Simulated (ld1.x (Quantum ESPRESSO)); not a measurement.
# Zn: generating and testing a TM potential

Task: generate the file, and judge it by its errors in other configurations, its logarithmic derivatives, its ghosts and its cutoff.

Method: ld1.x (Quantum ESPRESSO) 7.5, PBE, scalar-relativistic.

**1. The atom and the settings**

The settings as typed:

```json
{"element": "zinc (Zn, Z = 30)", "type": "norm-conserving Troullier–Martins (Kleinman–Bylander form)", "frozen core": "[Ar]", "valence charge": "12", "reference configuration": "3d10 4s2 4p0", "partial waves": "4s (bound): rc 2.00 bohr; 4p (bound, empty): rc 2.95 bohr; 3d (bound): rc 1.20 bohr", "local potential": "the d channel", "core correction": "a·sin(br)/r model core inside 0.90 bohr"}
```

**2. Generating the potential**

Zn.in reads:

```
 &input
   title='Zn', zed=30., rel=1, dft='PBE', iswitch=3,
   config='[Ar] 3d10 4s2 4p0',
   nld=3, rlderiv=3.20, eminld=-3.0, emaxld=5.0, deld=0.02
 /
 &inputp
   pseudotype=2, tm=.true., lloc=2,
   nlcc=.true., rcore=0.90,
   file_pseudopw='Zn.UPF', file_wfcaegen='ae.wfc', file_wfcncgen='nc.wfc', file_beta='beta', file_chi='chi'
 /
3
4S  1  0   2.00   0.00  2.00  2.00  0.0
4P  2  1   0.00   0.00  2.95  2.95  0.0
3D  3  2  10.00   0.00  1.20  1.20  0.0
 &test
   configts(1)='3d10 4s2 4p0'
 /
```

Started as:

```
$ ld1.x < Zn.in > Zn.out
```

What the program wrote to Zn.out (without the banner and most projector matrices):

```text
     Program LD1 v.7.5
     --------------------------- All-electron run ----------------------------

     Zn
     scalar relativistic calculation

     atomic number is 30.00
     dft =PBE   lsd =0 sic =0 latt =0  beta=0.20 tr2=1.0E-14
     Exchange-correlation= PBE
                           (   1   4   3   4   0   0   0)
     mesh =1201 r(mesh) =  99.36527 a.u. xmin = -7.00 dx = 0.01250
     1 Ry =  13.60569312 eV, c = 137.03599908

     n l     nl                  e(Ry)          e(Ha)          e(eV)
     1 0     1S 1( 2.00)      -700.1289      -350.0645     -9525.7391
     2 0     2S 1( 2.00)       -85.1358       -42.5679     -1158.3320
     2 1     2P 1( 6.00)       -73.7947       -36.8974     -1004.0284
     3 0     3S 1( 2.00)        -9.4984        -4.7492      -129.2320
     3 1     3P 1( 6.00)        -6.1299        -3.0650       -83.4022
     3 2     3D 1(10.00)        -0.7453        -0.3726       -10.1401
     4 0     4S 1( 2.00)        -0.4394        -0.2197        -5.9784
     4 1     4P 1( 0.00)        -0.0820        -0.0410        -1.1157

     final scf error:  2.0E-15 reached in  27 iterations

     Etot =   -3592.040867 Ry,   -1796.020433 Ha,  -48872.205716 eV

     Ekin =    3649.231452 Ry,    1824.615726 Ha,   49650.323265 eV
     Encl =   -8655.752198 Ry,   -4327.876099 Ha, -117767.508157 eV
     Eh   =    1557.506062 Ry,     778.753031 Ha,   21190.949512 eV
     Exc  =    -143.026182 Ry,     -71.513091 Ha,   -1945.970336 eV

     normalization and overlap integrals

     s(1S/1S) =  1.000000  <r> =   0.0503  <r2> =    0.0034  r(max) =   0.0329
     s(2S/2S) =  1.000000  <r> =   0.2262  <r2> =    0.0604  r(max) =   0.1894
     s(2P/2P) =  1.000000  <r> =   0.1983  <r2> =    0.0482  r(max) =   0.1513
     s(3S/3S) =  1.000000  <r> =   0.6810  <r2> =    0.5360  r(max) =   0.5908
     s(3P/3P) =  1.000000  <r> =   0.7133  <r2> =    0.6015  r(max) =   0.5908
     s(3D/3D) =  1.000000  <r> =   0.9115  <r2> =    1.1324  r(max) =   0.5691
     s(4S/4S) =  1.000000  <r> =   2.6547  <r2> =    8.2934  r(max) =   2.0882
     s(4P/4P) =  1.000000  <r> =   4.3426  <r2> =   23.2889  r(max) =   3.0765

     ------------------------ End of All-electron run ------------------------

     --------------------- Generating NC pseudopotential ---------------------

      Generating local pot.: lloc=2, matching radius rcloc =   1.2000

      Computing core charge for nlcc:

       r > 0.90 : true rho core
       r < 0.90 : rho core = a sin(br)/r    a=  14.05  b=   2.84

      Integrated core pseudo-charge :   6.40

      Wfc   4S  rcut= 2.011  Using Troullier-Martins method

      Wfc   4P  rcut= 2.926  Using Troullier-Martins method

     ------------------- End of pseudopotential generation -------------------

     [... the all-electron block is printed once more ...]


     Computing logarithmic derivative in   3.21418
     Computing logarithmic derivative in   3.21418
     Computing the partial wave expansion
     R is outside the sphere for l=    0 j= 0.00
     R is outside the sphere for l=    1 j= 0.00
       no projector for channel:   2

     ---------------------- Testing the pseudopotential ----------------------

     Zn
     scalar relativistic calculation

     atomic number is 30.00   valence charge is 12.00
     dft =PBE   lsd =0 sic =0 latt =0  beta=0.20 tr2=1.0E-14
     mesh =1201 r(mesh) =  99.36527 xmin = -7.00 dx = 0.01250

     n l     nl             e AE (Ry)        e PS (Ry)    De AE-PS (Ry)
     3 2     3D   1(10.00)       -0.74529       -0.74529        0.00001
     1 0     4S   1( 2.00)       -0.43941       -0.43941        0.00000
     2 1     4P   1( 0.00)       -0.08200       -0.08200        0.00000

     eps = 7.0E-15  iter = 23

     Etot =   -3592.040867 Ry,   -1796.020433 Ha,  -48872.205716 eV
     Etotps =  -135.588349 Ry,     -67.794174 Ha,   -1844.773465 eV

     Ekin =     176.105701 Ry,      88.052850 Ha,    2396.040122 eV
     Encl =    -396.893277 Ry,    -198.446639 Ha,   -5400.008133 eV
     Ehrt =     119.339916 Ry,      59.669958 Ha,    1623.702271 eV
     Ecxc =     -35.183787 Ry,     -17.591894 Ha,    -478.699815 eV
     (Ecc =     -11.073145 Ry,      -5.536572 Ha,    -150.657807 eV)
     Epseu=       1.043099 Ry,       0.521550 Ha,      14.192089 eV

     ---------------------- End of pseudopotential test ----------------------
```

Wall time 1.2 s (1 thread of Neoverse-V2, shared host). This counts the later configuration tests of the new file too.

Partial waves on a coarse radial grid (AE all-electron, PS pseudo):

```tsv
r (bohr)	3d AE	3d PS	4s AE	4s PS
0.148	0.2682	0.0791	0.1677	0.0232
0.295	0.7321	0.4651	-0.0523	0.0486
0.443	0.9846	0.9486	-0.2578	0.0790
0.590	1.0346	1.1455	-0.2524	0.1166
0.738	0.9771	1.0605	-0.1226	0.1649
0.885	0.8793	0.9027	0.0449	0.2250
1.033	0.7727	0.7741	0.2075	0.2978
1.180	0.6723	0.6723	0.3451	0.3787
1.328	0.5815	0.5815	0.4548	0.4614
1.475	0.5028	0.5028	0.5362	0.5350
1.623	0.4342	0.4342	0.5940	0.5928
1.770	0.3757	0.3757	0.6311	0.6309
1.918	0.3252	0.3252	0.6520	0.6519
2.065	0.2821	0.2821	0.6594	0.6594
2.213	0.2448	0.2448	0.6563	0.6563
2.360	0.2128	0.2128	0.6452	0.6452
2.508	0.1851	0.1851	0.6277	0.6277
2.655	0.1612	0.1612	0.6058	0.6058
2.802	0.1405	0.1405	0.5806	0.5806
2.950	0.1224	0.1224	0.5530	0.5530
3.098	0.1067	0.1067	0.5241	0.5241
3.245	0.0932	0.0932	0.4948	0.4948
3.393	0.0813	0.0813	0.4652	0.4652
3.540	0.0710	0.0710	0.4362	0.4362
3.688	0.0620	0.0620	0.4077	0.4077
3.835	0.0542	0.0542	0.3804	0.3804
```

**3. Transferability test**

Zn.test.in reads:

```
 &input
   title='Zn', zed=30., rel=1, dft='PBE', iswitch=2,
   config='[Ar] 3d10 4s2 4p0'
 /
 &test
   file_pseudo='Zn.UPF', nconf=8,
   configts(1)='3d10 4s2 4p0',
   configts(2)='3d10 4s1 4p0',
   configts(3)='3d10 4s0 4p0',
   configts(4)='3d9 4s0 4p0',
   configts(5)='3d9 4s2 4p1',
   configts(6)='3d9 4s2 4p0',
   configts(7)='3d10 4s1.5 4p0',
   configts(8)='3d10 4s0 4p1'
 /
```

Started as:

```
$ ld1.x < Zn.test.in > Zn.test.out
```

Zn.test.out, the pseudopotential blocks, each with the warnings that came before it:

```text
     ---------------------- Testing the pseudopotential ----------------------

     Zn
     scalar relativistic calculation

     atomic number is 30.00   valence charge is 12.00
     dft =PBE   lsd =0 sic =0 latt =0  beta=0.20 tr2=1.0E-14
     mesh =1201 r(mesh) =  99.36527 xmin = -7.00 dx = 0.01250

     n l     nl             e AE (Ry)        e PS (Ry)    De AE-PS (Ry)
     3 2     3D   1(10.00)       -0.74529       -0.74529        0.00001
     1 0     4S   1( 2.00)       -0.43941       -0.43941        0.00000
     2 1     4P   1( 0.00)       -0.08200       -0.08200        0.00000

     eps = 4.3E-15  iter = 22

     Etot =   -3592.040867 Ry,   -1796.020433 Ha,  -48872.205716 eV
     Etotps =  -135.588349 Ry,     -67.794174 Ha,   -1844.773461 eV

     Ekin =     176.105701 Ry,      88.052851 Ha,    2396.040128 eV
     Encl =    -396.893277 Ry,    -198.446639 Ha,   -5400.008134 eV
     Ehrt =     119.339916 Ry,      59.669958 Ha,    1623.702271 eV
     Ecxc =     -35.183787 Ry,     -17.591894 Ha,    -478.699815 eV
     (Ecc =     -11.073145 Ry,      -5.536572 Ha,    -150.657807 eV)
     Epseu=       1.043099 Ry,       0.521550 Ha,      14.192089 eV

     ---------------------- End of pseudopotential test ----------------------

     ---------------------- Testing the pseudopotential ----------------------

     Zn
     [...]
     n l     nl             e AE (Ry)        e PS (Ry)    De AE-PS (Ry)
     3 2     3D   1(10.00)       -1.45234       -1.44810       -0.00424
     1 0     4S   1( 1.00)       -1.02881       -1.02998        0.00117
     2 1     4P   1( 0.00)       -0.57164       -0.57273        0.00109

     eps = 4.7E-15  iter = 21

     Etot =   -3591.314101 Ry,   -1795.657050 Ha,  -48862.317563 eV
     Etotps =  -134.861069 Ry,     -67.430534 Ha,   -1834.878317 eV
     dEtot_ae =       0.726766 Ry
     dEtot_ps =       0.727280 Ry,   Delta E=      -0.000514 Ry

     [...]
     ---------------------- End of pseudopotential test ----------------------

     ---------------------- Testing the pseudopotential ----------------------

     Zn
     [...]
     n l     nl             e AE (Ry)        e PS (Ry)    De AE-PS (Ry)
     3 2     3D   1(10.00)       -2.26787       -2.26019       -0.00768  !
     1 0     4S   1( 0.00)       -1.69262       -1.69766        0.00504  !
     2 1     4P   1( 0.00)       -1.15083       -1.15655        0.00573  !

     eps = 9.0E-16  iter = 14

     Etot =   -3589.958585 Ry,   -1794.979293 Ha,  -48843.874834 eV
     Etotps =  -133.502645 Ry,     -66.751322 Ha,   -1816.396019 eV
     dEtot_ae =       2.082281 Ry
     dEtot_ps =       2.085704 Ry,   Delta E=      -0.003422 Ry

     [...]
     ---------------------- End of pseudopotential test ----------------------

     Warning: n=1, l=0 expected 0 nodes, found 1
     Warning: n=2, l=1 expected 0 nodes, found 1
     ---------------------- Testing the pseudopotential ----------------------

     Zn
     [...]
     n l     nl             e AE (Ry)        e PS (Ry)    De AE-PS (Ry)
     3 2     3D   1( 9.00)       -3.72772       -3.75368        0.02596  !
     1 0     4S   1( 0.00)       -2.61361       -2.71135        0.09774  !
     2 1     4P   1( 0.00)       -1.95828       -1.95828        0.00000

     eps = 4.1E-15  iter = 19

     Etot =   -3586.979404 Ry,   -1793.489702 Ha,  -48803.341013 eV
     Etotps =  -130.516610 Ry,     -65.258305 Ha,   -1775.768948 eV
     dEtot_ae =       5.061462 Ry
     dEtot_ps =       5.071738 Ry,   Delta E=      -0.010276 Ry

     [...]
     ---------------------- End of pseudopotential test ----------------------

     ---------------------- Testing the pseudopotential ----------------------

     Zn
     [...]
     n l     nl             e AE (Ry)        e PS (Ry)    De AE-PS (Ry)
     3 2     3D   1( 9.00)       -1.33743       -1.36661        0.02919  !
     1 0     4S   1( 2.00)       -0.63629       -0.63312       -0.00317
     2 1     4P   1( 1.00)       -0.19071       -0.18897       -0.00174

     eps = 9.1E-15  iter = 23

     Etot =   -3591.140966 Ry,   -1795.570483 Ha,  -48859.961944 eV
     Etotps =  -134.674917 Ry,     -67.337459 Ha,   -1832.345595 eV
     dEtot_ae =       0.899901 Ry
     dEtot_ps =       0.913431 Ry,   Delta E=      -0.013531 Ry

     [...]
     ---------------------- End of pseudopotential test ----------------------

     ---------------------- Testing the pseudopotential ----------------------

     Zn
     [...]
     n l     nl             e AE (Ry)        e PS (Ry)    De AE-PS (Ry)
     3 2     3D   1( 9.00)       -1.93404       -1.95759        0.02356  !
     1 0     4S   1( 2.00)       -1.16804       -1.16336       -0.00468
     2 1     4P   1( 0.00)       -0.65977       -0.69061        0.03085  !

     eps = 5.1E-15  iter = 25

     Etot =   -3590.725187 Ry,   -1795.362593 Ha,  -48854.304978 eV
     Etotps =  -134.261931 Ry,     -67.130966 Ha,   -1826.726636 eV
     dEtot_ae =       1.315680 Ry
     dEtot_ps =       1.326417 Ry,   Delta E=      -0.010737 Ry

     [...]
     ---------------------- End of pseudopotential test ----------------------

     ---------------------- Testing the pseudopotential ----------------------

     Zn
     [...]
     n l     nl             e AE (Ry)        e PS (Ry)    De AE-PS (Ry)
     3 2     3D   1(10.00)       -1.08333       -1.08130       -0.00203
     1 0     4S   1( 1.50)       -0.72323       -0.72360        0.00036
     2 1     4P   1( 0.00)       -0.31180       -0.31207        0.00027

     eps = 3.4E-15  iter = 23

     Etot =   -3591.751244 Ry,   -1795.875622 Ha,  -48868.265197 eV
     Etotps =  -135.298617 Ry,     -67.649308 Ha,   -1840.831461 eV
     dEtot_ae =       0.289623 Ry
     dEtot_ps =       0.289732 Ry,   Delta E=      -0.000109 Ry

     [...]
     ---------------------- End of pseudopotential test ----------------------

     ---------------------- Testing the pseudopotential ----------------------

     Zn
     [...]
     n l     nl             e AE (Ry)        e PS (Ry)    De AE-PS (Ry)
     3 2     3D   1(10.00)       -1.58374       -1.57710       -0.00663  !
     1 0     4S   1( 0.00)       -1.11084       -1.11174        0.00090
     2 1     4P   1( 1.00)       -0.63824       -0.63930        0.00106

     eps = 6.0E-15  iter = 14

     Etot =   -3590.849298 Ry,   -1795.424649 Ha,  -48855.993599 eV
     Etotps =  -134.396264 Ry,     -67.198132 Ha,   -1828.554331 eV
     dEtot_ae =       1.191569 Ry
     dEtot_ps =       1.192084 Ry,   Delta E=      -0.000515 Ry

     [...]
     ---------------------- End of pseudopotential test ----------------------
```

The tests as a table, with energies relative to 3d10 4s2 4p0. A star marks tests that logged a warning.

```csv
valence configuration,charge,ΔE all-electron (eV),error AE − PS (meV)
3d10 4s1 4p0,+1,9.888,-7.0
3d10 4s0 4p0,+2,28.331,-47
3d9 4s0 4p0 *,+3,68.865,-140
3d9 4s2 4p1,0,12.244,-184
3d9 4s2 4p0,+1,17.901,-146
3d10 4s1.5 4p0,+0.5,3.941,-1.5
3d10 4s0 4p1,+1,16.212,-7.0
```

**4. Logarithmic derivatives**

Taken from the files of the generation run. The phase is arctan(r·u′/u) with u = r·R, unwrapped, with energies in Ry. A pole is an energy at which the radial function vanishes at the test radius. The pseudo phase is shifted by a multiple of π to meet the all-electron one at the reference energy. Levels narrower than the energy grid can be missing from the poles. The last column is the largest difference on the grid between −1 and +1 Ry.

| channel | radius (bohr) | reference (Ry) | poles AE | poles PS | window around the reference with phases within 0.05 rad (Ry) | largest difference near zero (rad) |
| --- | --- | --- | --- | --- | --- | --- |
| s | 3.21 | -0.44 | 0.12, 4.68 | 0.12, 3.58 | below 1.4 | 0.009 |
| p | 3.21 | -0.08 | 0.93 | 0.92, 4.95 | below 2.1 | 0.003 |
| d | 3.21 | -0.75 | -0.72, 2.40 | -0.72, 2.46 | below 3.8 | 0.033 |

Phases (rad) along the scan:

```tsv
E (Ry)	d AE	d PS	s AE	s PS
-3.00	1.397	1.397	1.372	1.372
-2.52	1.382	1.382	1.348	1.348
-2.04	1.363	1.363	1.312	1.311
-1.56	1.336	1.336	1.246	1.246
-1.08	1.285	1.285	1.081	1.080
-0.60	-1.817	-1.817	-0.071	-0.072
-0.12	-1.956	-1.956	-1.442	-1.442
0.36	-2.194	-2.190	-1.649	-1.652
0.84	-3.132	-3.099	-1.771	-1.780
1.32	-4.278	-4.260	-1.935	-1.972
1.80	-4.569	-4.559	-2.383	-2.675
2.28	-4.690	-4.681	-3.790	-4.165
2.76	-4.771	-4.760	-4.374	-4.518
3.24	-4.851	-4.833	-4.543	-4.648
3.72	-4.975	-4.934	-4.624	-4.739
4.20	-5.327	-5.160	-4.674	-4.862
4.68	-6.893	-6.228	-4.713	-5.600
```

**5. Plane-wave convergence, by spherical Bessel functions**

This step uses the generator's waves and projectors in a separate script. Basis: spherical Bessel functions vanishing at 20 bohr, q² up to the cutoff; potential fixed at the reference.

All-electron valence levels (Ry): 4s -0.4394, 4p -0.0820, 3d -0.7453. The lowest levels of each channel (Ry) by cutoff; the last column sums, over occupied levels, occupation times the distance from the level at 400 Ry. A positive value at high cutoff is not a bound level.

```tsv
cutoff (Ry)	s #1	s #2	p #1	p #2	d #1	f #1	Σ f·Δε (mRy)
8	-0.5812	-0.4071	-0.0818	0.0509	0.0656	0.1145	8173.2
18	-10.4864	-0.4364	-0.0820	0.0509	0.0654	0.1145	8113.1
35	-19.7843	-0.4393	-3.0396	-0.0820	0.0652	0.1145	8105.2
55	-23.8213	-0.4394	-6.7294	-0.0820	0.0641	0.1145	8094.6
90	-25.5266	-0.4394	-9.3514	-0.0820	-0.3942	0.1145	3511.1
140	-25.6987	-0.4394	-9.9362	-0.0820	-0.7301	0.1145	152.4
180	-25.7005	-0.4394	-9.9505	-0.0820	-0.7447	0.1145	6.3
230	-25.7035	-0.4394	-9.9517	-0.0820	-0.7450	0.1145	3.4
400	-25.7044	-0.4394	-9.9529	-0.0820	-0.7453	0.1145	0.0
```

The sum stays within 10 mRy from 180 Ry and within 1 mRy only somewhere over 300 Ry. The sum leaves out empty levels, which can need more. Ghost test: ghost states, bound below the all-electron valence or empty levels of the same l: s at -349.7 eV, p at -135.4 eV.

**6. Results**

| quantity | value |
| --- | --- |
| cutoffs for 10 and 1 mRy, occupied levels | 180 Ry and over 300 Ry |
| bound ghosts | s at -349.73 eV, p at -135.42 eV |
| largest test error (AE − PS) | -184 meV, for 3d9 4s2 4p1 |
| largest phase difference near zero energy, channels read | 0.033 rad |

A bound ghost (s, p) makes it unfit for use: electrons can fall into a state that the atom doesn't have. The worst unpolarised test, 3d9 4s2 4p1, is off by 184 meV on 12.2 eV; by total energies transferability rates as poor. It counts as very hard, with 180 Ry needed at the looser tolerance. The tighter tolerance needs over 300 Ry, and converged work needs a cutoff nearer that. The slowest occupied level is 3d: taken alone it needs 180 Ry to come within 1 mRy, against 30 Ry for 4s. Of the channels read, d scatters worst near zero energy, by up to 0.03 rad. All of this concerns the isolated atom, not yet a solid.
